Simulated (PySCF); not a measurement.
# C₆H₈O₃: a tour of settings, part 2 of 2

PySCF 2.14.0. Atoms count from 0. Earlier steps stand in the parts before.

## (4) Nuclear shieldings: OLYP/pcSseg-1

Job settings and geometry (Å):

```
{"job": {"kind": "nmr", "xc": "OLYP", "basis": "pcSseg-1", "pop": false, "scf": {"aux": "def2-universal-jkfit"}}, "charge": 0, "multiplicity": 1}
O      3.221377     1.184932     0.114886
C      3.057271     0.085069    -0.328094
O      1.934460    -0.588430    -0.480034
C      0.669596    -0.101913    -0.144170
C      0.419151     1.057744     0.465155
O     -0.820787     1.508098     0.768559
C     -1.901540     0.764469     0.236191
C     -1.659068    -0.739031     0.320378
C     -0.419202    -1.076899    -0.503591
H      3.878618    -0.556651    -0.695473
H      1.182679     1.750672     0.779527
H     -2.775878     1.064050     0.818283
H     -2.054479     1.056872    -0.811446
H     -2.532464    -1.275747    -0.048001
H     -1.494977    -1.012378     1.363995
H     -0.640542    -1.019410    -1.573118
H     -0.071213    -2.089416    -0.292958
```

With the program's defaults for keys left out, this is: GIAO OLYP/pcSseg-1 NMR shielding, non-relativistic, gas phase.

The program printed:

```text
final grid: 143848 points
cycle   1  E = -458.6735654612  dE =  1.456e+00  |g| = 1.077e+00  |ddm| = 3.832e+00
cycle   2  E = -457.5620822985  dE =  1.111e+00  |g| = 2.526e+00  |ddm| = 3.161e+00
cycle   3  E = -458.8092411440  dE = -1.247e+00  |g| = 6.316e-01  |ddm| = 2.698e+00
cycle   4  E = -458.8868508862  dE = -7.761e-02  |g| = 2.073e-01  |ddm| = 6.006e-01
cycle   5  E = -458.8939561390  dE = -7.105e-03  |g| = 6.785e-02  |ddm| = 1.537e-01
cycle   6  E = -458.8948383287  dE = -8.822e-04  |g| = 2.688e-02  |ddm| = 6.967e-02
cycle   7  E = -458.8949852229  dE = -1.469e-04  |g| = 1.304e-02  |ddm| = 3.523e-02
cycle   8  E = -458.8950247320  dE = -3.951e-05  |g| = 2.572e-03  |ddm| = 1.316e-02
cycle   9  E = -458.8950258989  dE = -1.167e-06  |g| = 1.027e-03  |ddm| = 2.856e-03
cycle  10  E = -458.8950261030  dE = -2.041e-07  |g| = 2.798e-04  |ddm| = 8.122e-04
cycle  11  E = -458.8950261105  dE = -7.525e-09  |g| = 2.150e-04  |ddm| = 3.616e-04
cycle  12  E = -458.8950261206  dE = -1.009e-08  |g| = 2.021e-05  |ddm| = 1.819e-04
cycle  13  E = -458.8950261207  dE = -7.867e-11  |g| = 1.112e-05  |ddm| = 2.493e-05
converged SCF energy = -458.8950261207

GIAO shielding tensors (ppm)
atom      isotropic    diamagn.    paramagn.     s11        s22        s33       span
  0 O     -104.943     404.190    -509.133   -382.510   -187.404    255.086    637.596
  1 C       31.418     243.613    -212.194    -64.499     69.117     89.637    154.136
  2 O       87.288     400.989    -313.701    -86.815    148.840    199.840    286.655
  3 C       49.853     260.185    -210.333    -14.332     67.754     96.136    110.468
  4 C       44.041     252.945    -208.904    -29.694     52.196    109.621    139.315
  5 O      223.759     396.207    -172.448    160.718    206.235    304.325    143.607
  6 C      115.033     245.663    -130.630     91.484    103.444    150.171     58.687
  7 C      156.358     249.286     -92.928    149.707    157.526    161.840     12.133
  8 C      153.751     247.347     -93.596    148.192    155.536    157.526      9.334
  9 H       23.530      24.789      -1.259     18.482     23.898     28.209      9.727
 10 H       23.169      32.899      -9.730     17.711     23.741     28.054     10.343
 11 H       27.415      28.486      -1.071     23.145     27.106     31.993      8.848
 12 H       27.816      30.406      -2.590     23.361     27.104     32.985      9.624
 13 H       29.997      29.343       0.654     25.765     28.052     36.174     10.408
 14 H       29.704      31.270      -1.566     26.177     28.055     34.880      8.703
 15 H       29.184      30.817      -1.633     25.751     26.936     34.864      9.114
 16 H       29.482      30.745      -1.263     25.320     28.395     34.731      9.411
```

Wall time 40 s (1 thread of Arm Neoverse V1, shared host); peak memory 0.78 GiB.

The references, computed at this level on geometries of the same kind, shield at (ppm): ¹H TMS 31.74, ¹³C TMS 183.3, ¹⁷O H2O 336.0. Their shielding less the atom's gives the shift. The references are single molecules in the gas phase, so shifts against H2O, NH3, PH3, H3PO4 or CFCl3 are not on the usual liquid scales and can be off by tens of ppm. Atoms listed in one row are averaged.

```tsv
atoms	environment	σ (ppm)	δ (ppm)
C1	ester carbonyl carbon	31.4	151.9
C4	alkene carbon bearing oxygen	44.0	139.3
C3	alkene carbon bearing oxygen	49.9	133.5
C6	sp3 CH2 bonded to O	115.0	68.3
C8	allylic sp3 CH2	153.8	29.6
C7	sp3 CH2 in a ring	156.4	27.0
H10	hydrogen on an alkene carbon bearing oxygen	23.17	8.57
H9	hydrogen on an ester carbonyl carbon	23.53	8.21
H11, H12	hydrogen on an sp3 CH2 bonded to O	27.62	4.13
H15, H16	hydrogen on an allylic sp3 CH2	29.33	2.41
H13, H14	hydrogen on an sp3 CH2 in a ring	29.85	1.89
O0	ester carbonyl oxygen	-104.9	440.9
O2	ester alkoxy oxygen	87.3	248.7
O5	ether oxygen	223.8	112.2
```

Ring of atoms C3, C4, O5, C6, C7, C8: NICS(0) -2.8, NICS(1) -1.8, NICS(1)zz 1.6 ppm (means of both faces). The ring holds saturated atoms, so no π current runs round it: these values come from its σ bonds, any local π bonds and neighbouring rings, and say nothing of aromaticity.

## (5) Excited states and response: HSE06/def2-SVPD

The job, as its differences from that of step 4:

```diff
@@ -1,2 +1,2 @@
-{"job": {"kind": "nmr", "xc": "OLYP", "basis": "pcSseg-1", "pop": false, "scf": {"aux": "def2-universal-jkfit"}}, "charge": 0, "multiplicity": 1}
+{"job": {"kind": "uv", "xc": "HSE06", "basis": "def2-SVPD", "nstates": 25, "ntriplets": 2, "tda": true, "scf": {"max_cycle": 65}}, "charge": -1, "multiplicity": 2}
 O      3.221377     1.184932     0.114886
```

Level: HSE06/def2-SVPD.

The program printed:

```text
NotImplementedError: this response code serves closed shells only; the SCF ended at -458.26843149 Eh with <S^2> = 0.7541
```

It took 2.2 min on 1 thread of Arm Neoverse V1, shared host; peak memory 1 GiB.

Why it failed: The input makes an open shell, and this response code serves closed shells alone. 

## (6) NMR shieldings: WP04/cc-pVDZ

The job, as its differences from that of step 5:

```diff
@@ -1,2 +1,2 @@
-{"job": {"kind": "uv", "xc": "HSE06", "basis": "def2-SVPD", "nstates": 25, "ntriplets": 2, "tda": true, "scf": {"max_cycle": 65}}, "charge": -1, "multiplicity": 2}
+{"job": {"kind": "nmr", "xc": "WP04", "basis": "cc-pVDZ", "pop": true}, "charge": 0, "multiplicity": 1}
 O      3.221377     1.184932     0.114886
```

Level: GIAO WP04/cc-pVDZ NMR shielding, non-relativistic, gas phase.

The program printed:

```text
coarse grid: 14736 points
cycle   1  E = -468.8469874543  dE =  1.637e+00  |g| = 1.326e+00  |ddm| = 8.903e+00
cycle   2  E = -467.7795435164  dE =  1.067e+00  |g| = 2.619e+00  |ddm| = 4.831e+00
cycle   3  E = -469.1110978408  dE = -1.332e+00  |g| = 5.818e-01  |ddm| = 3.378e+00
cycle   4  E = -469.1768842545  dE = -6.579e-02  |g| = 2.074e-01  |ddm| = 9.152e-01
cycle   5  E = -469.1845194958  dE = -7.635e-03  |g| = 5.875e-02  |ddm| = 3.103e-01
cycle   6  E = -469.1852636779  dE = -7.442e-04  |g| = 1.788e-02  |ddm| = 1.176e-01
cycle   7  E = -469.1853344361  dE = -7.076e-05  |g| = 7.390e-03  |ddm| = 3.636e-02
cycle   8  E = -469.1853466088  dE = -1.217e-05  |g| = 2.007e-03  |ddm| = 1.228e-02
cycle   9  E = -469.1853473916  dE = -7.828e-07  |g| = 6.819e-04  |ddm| = 3.461e-03
final grid: 143848 points
cycle  10  E = -469.2103142415  dE = -6.054e-05  |g| = 1.017e-02  |ddm| = 8.597e-02
cycle  11  E = -469.2102804848  dE =  3.376e-05  |g| = 1.630e-02  |ddm| = 4.099e-02
cycle  12  E = -469.2103367610  dE = -5.628e-05  |g| = 3.390e-03  |ddm| = 2.399e-02
cycle  13  E = -469.2103390761  dE = -2.315e-06  |g| = 8.621e-04  |ddm| = 5.087e-03
cycle  14  E = -469.2103392233  dE = -1.472e-07  |g| = 2.254e-04  |ddm| = 1.272e-03
cycle  15  E = -469.2103392323  dE = -9.033e-09  |g| = 7.065e-05  |ddm| = 3.623e-04
cycle  16  E = -469.2103392332  dE = -9.105e-10  |g| = 3.216e-05  |ddm| = 1.400e-04
cycle  17  E = -469.2103392334  dE = -2.010e-10  |g| = 1.055e-05  |ddm| = 5.249e-05
converged SCF energy = -469.2103392334

GIAO shielding tensors (ppm)
atom      isotropic    diamagn.    paramagn.     s11        s22        s33       span
  0 O      -74.750     403.537    -478.287   -341.112   -171.687    288.549    629.661
  1 C       39.794     253.112    -213.317    -54.751     85.734     88.399    143.149
  2 O      115.071     396.808    -281.737    -53.124    173.194    225.143    278.267
  3 C       55.514     262.855    -207.341     -5.788     68.742    103.588    109.377
  4 C       53.565     261.682    -208.117    -21.174     58.828    123.041    144.214
  5 O      238.648     396.686    -158.038    191.575    218.487    305.883    114.308
  6 C      124.312     249.188    -124.876    101.263    113.481    158.192     56.929
  7 C      162.652     250.959     -88.307    157.885    163.318    166.753      8.869
  8 C      161.039     253.265     -92.226    156.456    159.544    167.117     10.661
  9 H       24.144      25.695      -1.551     19.674     24.585     28.173      8.500
 10 H       23.982      35.224     -11.241     18.798     24.409     28.741      9.943
 11 H       27.989      28.574      -0.586     23.825     27.607     32.534      8.710
 12 H       28.358      32.480      -4.122     24.121     27.560     33.394      9.274
 13 H       30.441      28.922       1.519     26.479     28.572     36.273      9.795
 14 H       30.165      32.930      -2.765     26.833     28.404     35.258      8.425
 15 H       29.722      32.869      -3.147     26.434     27.686     35.046      8.612
 16 H       29.969      31.838      -1.869     26.051     28.939     34.918      8.867
```

Wall time 30 s (1 thread of Arm Neoverse V1, shared host); peak memory 0.89 GiB.

In short: δ C1 149.6, C4 135.8, C3 133.9, C6 65.1, H10 8.02, H9 7.86 ppm.

## (7) Run by run: NMR shifts

Shifts (ppm) of some atoms, chosen among heavy atoms and hydrogens apart, with basis size and wall time:

```tsv
run	C4	C6	H10	H9	O0	O2	O5	functions	time
OLYP/pcSseg-1	139.3	68.3	8.57	8.21	440.9	248.7	112.2	193	40 s
WP04/cc-pVDZ	135.8	65.1	8.02	7.86	405.4	215.6	92.0	166	30 s
```

## (8) What came out

This closing draws on all 2 parts.

```
                                                              quantity                                            value
                        largest coupling of the table (B97-2/pcSseg-1)                          ¹J(C,H) C1–H9, 198.7 Hz
                                ¹³C shifts against TMS (OLYP/pcSseg-1)        151.9, 139.3, 133.5, 68.3, 29.6, 27.0 ppm
¹H shifts against TMS (OLYP/pcSseg-1, means over atoms taken as alike)                 8.57, 8.21, 4.13, 2.41, 1.89 ppm
                                ¹⁷O shifts against H2O (OLYP/pcSseg-1)                          440.9, 248.7, 112.2 ppm
                                              range of the shift of O0                               405.4 to 440.9 ppm
                                         property runs in this session  5, of which 1 failed and 1 gave unsound results
```

What this shows: Single values in the summary come from the first sound run of each kind (B97-2/pcSseg-1; OLYP/pcSseg-1), which need not be the best level. Of the pairs tabulated at B97-2/pcSseg-1, C1–H9 couples most strongly (198.7 Hz; Fermi contact 197.9 Hz). Couplings across rotatable bonds belong to this one conformer; where others are populated, the observed values are averages. The most deshielded carbon is C1 (ester carbonyl carbon), at 151.9 ppm: it is a carbonyl in resonance with an O or N lone pair, the region of acids, esters and amides. At OLYP/pcSseg-1: The largest span, 638 ppm, is at O0, where the paramagnetic term is -509 ppm. In ppm, O0 moves most: its shift spreads over 35.5 ppm, from 405.4 (WP04/cc-pVDZ) to 440.9 (OLYP/pcSseg-1). Couplings from bases without tight functions are rough.
